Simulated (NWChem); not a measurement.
# C$_{2}$H$_{2}$ClF; SMILES C=C(F)Cl

Program: NWChem. Geometry: optimised at PBE0/def2-SVP.

Problem. Taking TPSS/pcseg-2 as the yardstick, which of these has the fewest basis functions while keeping “highest occupied level (eV)” within 0.1 eV of it: TPSS/def2-SVP; TPSS/aug-pcseg-1; TPSS/STO-3G; TPSS/pcseg-1?

Solution. TPSS/pcseg-1.
```csv
level,basis functions,highest occupied level (eV)
TPSS/STO-3G,26,-4.06
TPSS/pcseg-1,70,-6.51
TPSS/def2-SVP,70,-6.29
TPSS/aug-pcseg-1,114,-6.51
TPSS/pcseg-2,152,-6.49
```

The yardstick is one finite set, not the basis-set limit.
